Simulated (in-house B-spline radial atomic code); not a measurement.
**Mt¹⁸⁺: excited configurations**

Wanted: excitation energies of Mt¹⁸⁺ as differences of total energies (ΔSCF).

The numbers are computed with in-house B-spline radial atomic code version 1 (Dirac-Hartree-Fock, average of configuration, Fermi nucleus, basis-set limit), except any that are marked as measured or tabulated.

### 1 The atom as given

| Property | Result |
| --- | --- |
| element | meitnerium (Z = 109) |
| charge | +18 |
| electrons | 91 |
| configuration | [Rn] 5f5 |
| Hamiltonian | Dirac-Coulomb |
| nucleus | Fermi, rms radius 6.020 fm |

The outer shells:

[Rn] 5f5
```
[Rn] core
5f [↑ ][↑ ][↑ ][↑ ][↑ ][  ][  ]
```

The boxes draw the filling by Hund's rule, which heavy ions in jj coupling don't follow; these runs average over all states of the configuration.

Settings, as recorded:

```ini
Z = 109
electrons = 91.0
configuration = [Rn] 5f5
hamiltonian = dirac
method = hf
spin_polarised = False
nucleus = fermi
rms_radius = 6.019619753085271
mass_number = 277
atomic_mass = 277.153525
speed_of_light = 137.035999084
```

This reference run was done before. Its total energy is -43810.563452 hartree, and its levels are (the highest eight at most):

```csv
orbital,occupation,energy (eV),<r> (bohr)
5p3/2,4,-828.19,0.5580
5d3/2,4,-664.12,0.5870
5d5/2,6,-635.52,0.6083
6s1/2,2,-477.70,0.8965
5f5/2,2.14286,-447.13,0.6676
5f7/2,2.85714,-440.71,0.6780
6p1/2,2,-430.10,0.9302
6p3/2,4,-372.63,1.055
```

### 2 Configuration [Xe] 4f14 5d10 5f5 6s2 6p5 7d1

Settings: those of step 1 with these lines changed.

```diff
@@ -2,3 +2,3 @@
 electrons = 91.0
-configuration = [Rn] 5f5
+configuration = [Xe] 4f14 5d10 5f5 6s2 6p5 7d1
 hamiltonian = dirac
```

From the run's result record (rounded, not every field):

```text
status: converged
scf [iteration, energy, orbital gradient]:
  - [1, -43734.4631509, 3.71]
  - [2, -43795.0874407, 0.993]
  - [3, -43802.3762032, 0.306]
  - [4, -43803.0671799, 0.097]
  - [5, -43803.1439528, 0.0339]
  - [6, -43803.1530755, 0.00801]
  - [7, -43803.1534591, 0.000247]
  - [8, -43803.1534593, 1.64e-05]
  - [9, -43803.1534593, 5.27e-07]
energy [hartree]: {"total": -43803.1534593, "kinetic": 60687.3309969, "nuclear": -118192.27783, "coulomb": 14320.8684001, "exact_exchange": -619.075026055}
breit [hartree]: {"gaunt": 79.67996, "retardation": -8.1359, "frequency_dependence": -2.263004}
qed [hartree]: {"self_energy": 74.99811, "uehling": -25.35244, "wichmann_kroll": 1.576331}
recoil [hartree]: 0.0435113
total_with_corrections [hartree]: -43682.6068825
orbitals [hartree, bohr; first row names the columns]:
  - ["name", "occ", "eps", "<r>"]
  - ["1s1/2", 2.0, -6586.8787, 0.010342]
  - ["2s1/2", 2.0, -1341.6503, 0.042442]
  - ["2p1/2", 2.0, -1303.0162, 0.033256]
  - ["2p3/2", 4.0, -961.23119, 0.046074]
  - ["3s1/2", 2.0, -372.2993, 0.112]
  - ["3p1/2", 2.0, -354.10911, 0.10393]
  - ["3p3/2", 4.0, -271.36668, 0.12667]
  - ["3d3/2", 4.0, -243.50015, 0.10828]
  - ["3d5/2", 6.0, -228.9637, 0.11457]
  - ["4s1/2", 2.0, -117.8883, 0.24033]
  - ["4p1/2", 2.0, -109.12671, 0.23626]
  - ["4p3/2", 4.0, -85.509506, 0.27706]
  - ["4d3/2", 4.0, -71.929234, 0.26889]
  - ["4d5/2", 6.0, -67.977851, 0.28003]
  - ["5s1/2", 2.0, -41.618385, 0.47556]
  - ["5p1/2", 2.0, -37.63735, 0.48441]
  - ["5p3/2", 4.0, -30.80587, 0.55856]
  - ["4f5/2", 6.0, -50.167752, 0.25997]
  - ["4f7/2", 8.0, -49.030874, 0.26517]
  - ["5d3/2", 4.0, -24.776959, 0.58593]
  - ["5d5/2", 6.0, -23.724652, 0.60711]
  - ["5f5/2", 2.1429, -16.790119, 0.66499]
  - ["5f7/2", 2.8571, -16.5542, 0.67538]
  - ["6s1/2", 2.0, -17.79837, 0.89173]
  - ["6p1/2", 1.6667, -16.09204, 0.92457]
  - ["6p3/2", 3.3333, -13.95596, 1.047]
  - ["7d3/2", 0.4, -7.0517351, 1.922]
  - ["7d5/2", 0.6, -6.9141788, 1.9624]
sum_r [bohr^k]: {"-1": 1085.005, "1": 33.16975, "2": 23.51987}
energy_minus_base [hartree]: 7.40999314
energy_minus_base_with_corrections [hartree]: 7.39169174
```

Run time: 1.6 s. Hardware: 1 thread, shared host.

energy_minus_base is the energy less that of the reference run.

### 3 [Xe] 4f14 5d9 5f6 6s2 6p6

Settings: those of step 2 with these lines changed.

```diff
@@ -2,3 +2,3 @@
 electrons = 91.0
-configuration = [Xe] 4f14 5d10 5f5 6s2 6p5 7d1
+configuration = [Xe] 4f14 5d9 5f6 6s2 6p6
 hamiltonian = dirac
```

Main fields:

```text
status: converged
scf [iteration, energy, orbital gradient]:
  - [1, -43733.5501978, 3.58]
  - [2, -43794.8046198, 0.877]
  - [3, -43802.3235914, 0.276]
  - [4, -43803.0374625, 0.0976]
  - [5, -43803.1181059, 0.031]
  - [6, -43803.1273752, 0.00842]
  - [7, -43803.1277974, 0.000313]
  - [8, -43803.127798, 2.48e-05]
  - [9, -43803.127798, 4.74e-07]
energy [hartree]: {"total": -43803.127798, "kinetic": 60689.0587329, "nuclear": -118220.35842, "coulomb": 14347.2037817, "exact_exchange": -619.031892335}
breit [hartree]: {"gaunt": 79.67287, "retardation": -8.134478, "frequency_dependence": -2.263976}
qed [hartree]: {"self_energy": 75.00166, "uehling": -25.35352, "wichmann_kroll": 1.576416}
recoil [hartree]: 0.04350827
total_with_corrections [hartree]: -43682.5853171
orbitals [hartree, bohr; first row names the columns]:
  - ["name", "occ", "eps", "<r>"]
  - ["1s1/2", 2.0, -6586.6393, 0.010342]
  - ["2s1/2", 2.0, -1341.417, 0.042441]
  - ["2p1/2", 2.0, -1302.7878, 0.033255]
  - ["2p3/2", 4.0, -960.99435, 0.046072]
  - ["3s1/2", 2.0, -372.00789, 0.11199]
  - ["3p1/2", 2.0, -353.82467, 0.10393]
  - ["3p3/2", 4.0, -271.07306, 0.12667]
  - ["3d3/2", 4.0, -243.21218, 0.10828]
  - ["3d5/2", 6.0, -228.67219, 0.11457]
  - ["4s1/2", 2.0, -117.58504, 0.24034]
  - ["4p1/2", 2.0, -108.82303, 0.23626]
  - ["4p3/2", 4.0, -85.209978, 0.27704]
  - ["4d3/2", 4.0, -71.619131, 0.26921]
  - ["4d5/2", 6.0, -67.667956, 0.28038]
  - ["5s1/2", 2.0, -41.288522, 0.47531]
  - ["5p1/2", 2.0, -37.294449, 0.48364]
  - ["5p3/2", 4.0, -30.455868, 0.55762]
  - ["4f5/2", 6.0, -49.86767, 0.25995]
  - ["4f7/2", 8.0, -48.730839, 0.26515]
  - ["5d3/2", 3.6, -24.488381, 0.58615]
  - ["5d5/2", 5.4, -23.43649, 0.60722]
  - ["5f5/2", 2.5714, -16.453075, 0.66668]
  - ["5f7/2", 3.4286, -16.215396, 0.67712]
  - ["6s1/2", 2.0, -17.577771, 0.89567]
  - ["6p1/2", 2.0, -15.827117, 0.92926]
  - ["6p3/2", 4.0, -13.710045, 1.0542]
sum_r [bohr^k]: {"-1": 1085.262, "1": 32.35702, "2": 20.67315}
energy_minus_base [hartree]: 7.43565438
energy_minus_base_with_corrections [hartree]: 7.41325712
```

It took 1.3 s on 1 thread, shared host.

### 4 [Rn] 5f4 7d1

Settings: those of step 3 with these lines changed.

```diff
@@ -2,3 +2,3 @@
 electrons = 91.0
-configuration = [Xe] 4f14 5d9 5f6 6s2 6p6
+configuration = [Rn] 5f4 7d1
 hamiltonian = dirac
```

Main fields:

```text
status: converged
scf [iteration, energy, orbital gradient]:
  - [1, -43734.3211386, 3.58]
  - [2, -43794.2106638, 0.826]
  - [3, -43800.62732, 0.282]
  - [4, -43801.2606267, 0.0964]
  - [5, -43801.3352772, 0.0295]
  - [6, -43801.3433288, 0.00783]
  - [7, -43801.343695, 0.000264]
  - [8, -43801.3436954, 1.65e-05]
  - [9, -43801.3436954, 4.42e-07]
energy [hartree]: {"total": -43801.3436954, "kinetic": 60690.267123, "nuclear": -118165.521361, "coulomb": 14293.1106418, "exact_exchange": -619.200099204}
breit [hartree]: {"gaunt": 79.70916, "retardation": -8.139877, "frequency_dependence": -2.264881}
qed [hartree]: {"self_energy": 75.00651, "uehling": -25.35413, "wichmann_kroll": 1.576455}
recoil [hartree]: 0.04351269
total_with_corrections [hartree]: -43680.7669389
orbitals [hartree, bohr; first row names the columns]:
  - ["name", "occ", "eps", "<r>"]
  - ["1s1/2", 2.0, -6587.1502, 0.010342]
  - ["2s1/2", 2.0, -1341.9849, 0.042443]
  - ["2p1/2", 2.0, -1303.3387, 0.033257]
  - ["2p3/2", 4.0, -961.573, 0.046075]
  - ["3s1/2", 2.0, -372.68367, 0.112]
  - ["3p1/2", 2.0, -354.49136, 0.10393]
  - ["3p3/2", 4.0, -271.75034, 0.12667]
  - ["3d3/2", 4.0, -243.87774, 0.10828]
  - ["3d5/2", 6.0, -229.34308, 0.11457]
  - ["4s1/2", 2.0, -118.25406, 0.2403]
  - ["4p1/2", 2.0, -109.49355, 0.23621]
  - ["4p3/2", 4.0, -85.866477, 0.27697]
  - ["4d3/2", 4.0, -72.283112, 0.26882]
  - ["4d5/2", 6.0, -68.329404, 0.27994]
  - ["5s1/2", 2.0, -41.925198, 0.47481]
  - ["5p1/2", 2.0, -37.936554, 0.48302]
  - ["5p3/2", 4.0, -31.071266, 0.55624]
  - ["4f5/2", 6.0, -50.520154, 0.25986]
  - ["4f7/2", 8.0, -49.38211, 0.26505]
  - ["5d3/2", 4.0, -25.009749, 0.58427]
  - ["5d5/2", 6.0, -23.947287, 0.60513]
  - ["6s1/2", 2.0, -18.011209, 0.88849]
  - ["6p1/2", 2.0, -16.239877, 0.92059]
  - ["6p3/2", 4.0, -14.065447, 1.0423]
  - ["5f5/2", 1.7143, -17.020038, 0.66093]
  - ["5f7/2", 2.2857, -16.778913, 0.67106]
  - ["7d3/2", 0.4, -7.0839648, 1.9144]
  - ["7d5/2", 0.6, -6.9451297, 1.9549]
sum_r [bohr^k]: {"-1": 1084.759, "1": 33.41219, "2": 23.95248}
energy_minus_base [hartree]: 9.219757
energy_minus_base_with_corrections [hartree]: 9.23163536
```

Wall time 1.5 s (1 thread, shared host).

### 5 Run with [Rn] 5f4 9g1

Settings: those of step 4 with these lines changed.

```diff
@@ -2,3 +2,3 @@
 electrons = 91.0
-configuration = [Rn] 5f4 7d1
+configuration = [Rn] 5f4 9g1
 hamiltonian = dirac
```

Main fields:

```text
status: converged
scf [iteration, energy, orbital gradient]:
  - [1, -43729.2784703, 3.58]
  - [2, -43790.3035055, 0.795]
  - [3, -43796.2263242, 0.272]
  - [4, -43796.8274362, 0.0991]
  - [5, -43796.9020724, 0.0264]
  - [6, -43796.9094565, 0.0076]
  - [7, -43796.9097794, 0.000277]
  - [8, -43796.9097799, 1.75e-05]
  - [9, -43796.9097799, 4.13e-07]
energy [hartree]: {"total": -43796.9097799, "kinetic": 60685.8551549, "nuclear": -118127.345751, "coulomb": 14263.6652747, "exact_exchange": -619.084458045}
breit [hartree]: {"gaunt": 79.7054, "retardation": -8.139211, "frequency_dependence": -2.26491}
qed [hartree]: {"self_energy": 75.00694, "uehling": -25.35431, "wichmann_kroll": 1.576466}
recoil [hartree]: 0.04350673
total_with_corrections [hartree]: -43676.3358924
orbitals [hartree, bohr; first row names the columns]:
  - ["name", "occ", "eps", "<r>"]
  - ["1s1/2", 2.0, -6587.5023, 0.010342]
  - ["2s1/2", 2.0, -1342.3358, 0.042443]
  - ["2p1/2", 2.0, -1303.6902, 0.033256]
  - ["2p3/2", 4.0, -961.92316, 0.046075]
  - ["3s1/2", 2.0, -373.02443, 0.112]
  - ["3p1/2", 2.0, -354.83311, 0.10393]
  - ["3p3/2", 4.0, -272.08933, 0.12667]
  - ["3d3/2", 4.0, -244.21877, 0.10828]
  - ["3d5/2", 6.0, -229.6833, 0.11456]
  - ["4s1/2", 2.0, -118.58302, 0.24029]
  - ["4p1/2", 2.0, -109.82263, 0.2362]
  - ["4p3/2", 4.0, -86.1934, 0.27696]
  - ["4d3/2", 4.0, -72.610031, 0.2688]
  - ["4d5/2", 6.0, -68.655711, 0.27992]
  - ["5s1/2", 2.0, -42.242248, 0.47477]
  - ["5p1/2", 2.0, -38.25297, 0.48297]
  - ["5p3/2", 4.0, -31.385592, 0.55613]
  - ["4f5/2", 6.0, -50.848566, 0.25984]
  - ["4f7/2", 8.0, -49.710215, 0.26502]
  - ["5d3/2", 4.0, -25.322394, 0.58411]
  - ["5d5/2", 6.0, -24.259115, 0.60493]
  - ["6s1/2", 2.0, -18.307199, 0.88776]
  - ["6p1/2", 2.0, -16.532669, 0.91979]
  - ["6p3/2", 4.0, -14.351744, 1.041]
  - ["5f5/2", 1.7143, -17.330679, 0.66037]
  - ["5f7/2", 2.2857, -17.08912, 0.67048]
  - ["9g7/2", 0.44444, -2.5671012, 5.0106]
  - ["9g9/2", 0.55556, -2.5647347, 5.0163]
sum_r [bohr^k]: {"-1": 1084.409, "1": 36.47361, "2": 48.22676}
energy_minus_base [hartree]: 13.6536725
energy_minus_base_with_corrections [hartree]: 13.6626819
```

Run time: 2.9 s. Hardware: 1 thread, shared host.

### 6 Run with [Xe] 4f14 5d9 5f5 6s2 6p6 9p1

Settings: those of step 5 with these lines changed.

```diff
@@ -2,3 +2,3 @@
 electrons = 91.0
-configuration = [Rn] 5f4 9g1
+configuration = [Xe] 4f14 5d9 5f5 6s2 6p6 9p1
 hamiltonian = dirac
```

Main fields:

```text
status: converged
scf [iteration, energy, orbital gradient]:
  - [1, -43721.722718, 3.58]
  - [2, -43783.4320858, 0.844]
  - [3, -43790.1799964, 0.273]
  - [4, -43790.8465119, 0.0987]
  - [5, -43790.9246653, 0.0294]
  - [6, -43790.9332099, 0.00794]
  - [7, -43790.9335663, 0.000299]
  - [8, -43790.9335667, 1.99e-05]
  - [9, -43790.9335667, 2.72e-07]
energy [hartree]: {"total": -43790.9335667, "kinetic": 60679.4867108, "nuclear": -118113.538765, "coulomb": 14260.6526803, "exact_exchange": -617.5341932}
breit [hartree]: {"gaunt": 79.68255, "retardation": -8.135697, "frequency_dependence": -2.264904}
qed [hartree]: {"self_energy": 75.00779, "uehling": -25.35502, "wichmann_kroll": 1.576512}
recoil [hartree]: 0.04351066
total_with_corrections [hartree]: -43670.378826
orbitals [hartree, bohr; first row names the columns]:
  - ["name", "occ", "eps", "<r>"]
  - ["1s1/2", 2.0, -6587.6368, 0.010342]
  - ["2s1/2", 2.0, -1342.4493, 0.042442]
  - ["2p1/2", 2.0, -1303.812, 0.033256]
  - ["2p3/2", 4.0, -962.03039, 0.046073]
  - ["3s1/2", 2.0, -373.06633, 0.11199]
  - ["3p1/2", 2.0, -354.88127, 0.10392]
  - ["3p3/2", 4.0, -272.12753, 0.12666]
  - ["3d3/2", 4.0, -244.26541, 0.10828]
  - ["3d5/2", 6.0, -229.72601, 0.11456]
  - ["4s1/2", 2.0, -118.60579, 0.24029]
  - ["4p1/2", 2.0, -109.84397, 0.23621]
  - ["4p3/2", 4.0, -86.216526, 0.27694]
  - ["4d3/2", 4.0, -72.626286, 0.26908]
  - ["4d5/2", 6.0, -68.671603, 0.28024]
  - ["5s1/2", 2.0, -42.213168, 0.47439]
  - ["5p1/2", 2.0, -38.208605, 0.48253]
  - ["5p3/2", 4.0, -31.325313, 0.5557]
  - ["4f5/2", 6.0, -50.875051, 0.25977]
  - ["4f7/2", 8.0, -49.736621, 0.26496]
  - ["5d3/2", 3.6, -25.324005, 0.58325]
  - ["5d5/2", 5.4, -24.259974, 0.60393]
  - ["5f5/2", 2.1429, -17.270887, 0.65957]
  - ["5f7/2", 2.8571, -17.027722, 0.66962]
  - ["6s1/2", 2.0, -18.251182, 0.88699]
  - ["6p1/2", 2.0, -16.47541, 0.91891]
  - ["6p3/2", 4.0, -14.289632, 1.04]
  - ["9p1/2", 0.33333, -4.2206969, 3.3593]
  - ["9p3/2", 0.66667, -3.9557803, 3.5857]
sum_r [bohr^k]: {"-1": 1084.283, "1": 35.01842, "2": 33.51645}
energy_minus_base [hartree]: 19.6298857
energy_minus_base_with_corrections [hartree]: 19.6197482
```

Wall time 1.6 s (1 thread, shared host).

### 7 The excitation energies

| net move | configuration | energy above the reference (eV) | with Breit, QED, recoil (eV) | largest <r> (bohr) |
| --- | --- | --- | --- | --- |
| 6p → 7d | [Xe] 4f14 5d10 5f5 6s2 6p5 7d1 | 201.64 | 201.14 | 1.96 |
| 5d → 5f | [Xe] 4f14 5d9 5f6 6s2 6p6 | 202.33 | 201.73 | 1.05 |
| 5f → 7d | [Rn] 5f4 7d1 | 250.88 | 251.21 | 1.95 |
| 5f → 9g | [Rn] 5f4 9g1 | 371.54 | 371.78 | 5.02 |
| 5d → 9p | [Xe] 4f14 5d9 5f5 6s2 6p6 9p1 | 534.16 | 533.88 | 3.59 |

Quantum defects of the promoted electron, δ = n − ζ/√(−2ε) with ζ = 19 and ε its orbital energy in hartree:

| promotion | δ |
| --- | --- |
| 6p → 7d | 1.911 |
| 5f → 7d | 1.922 |
| 5f → 9g | 0.613 |
| 5d → 9p | 2.319 |

At the bottom stands 6p → 7d (201.64 eV), at the top 5d → 9p (534.16 eV). 1 of them lies more than 2 % above the ionisation threshold that Koopmans' theorem gives (372.63 eV), where such states can decay by emitting an electron. These are averages over configurations, without correlation, not spectroscopic levels.
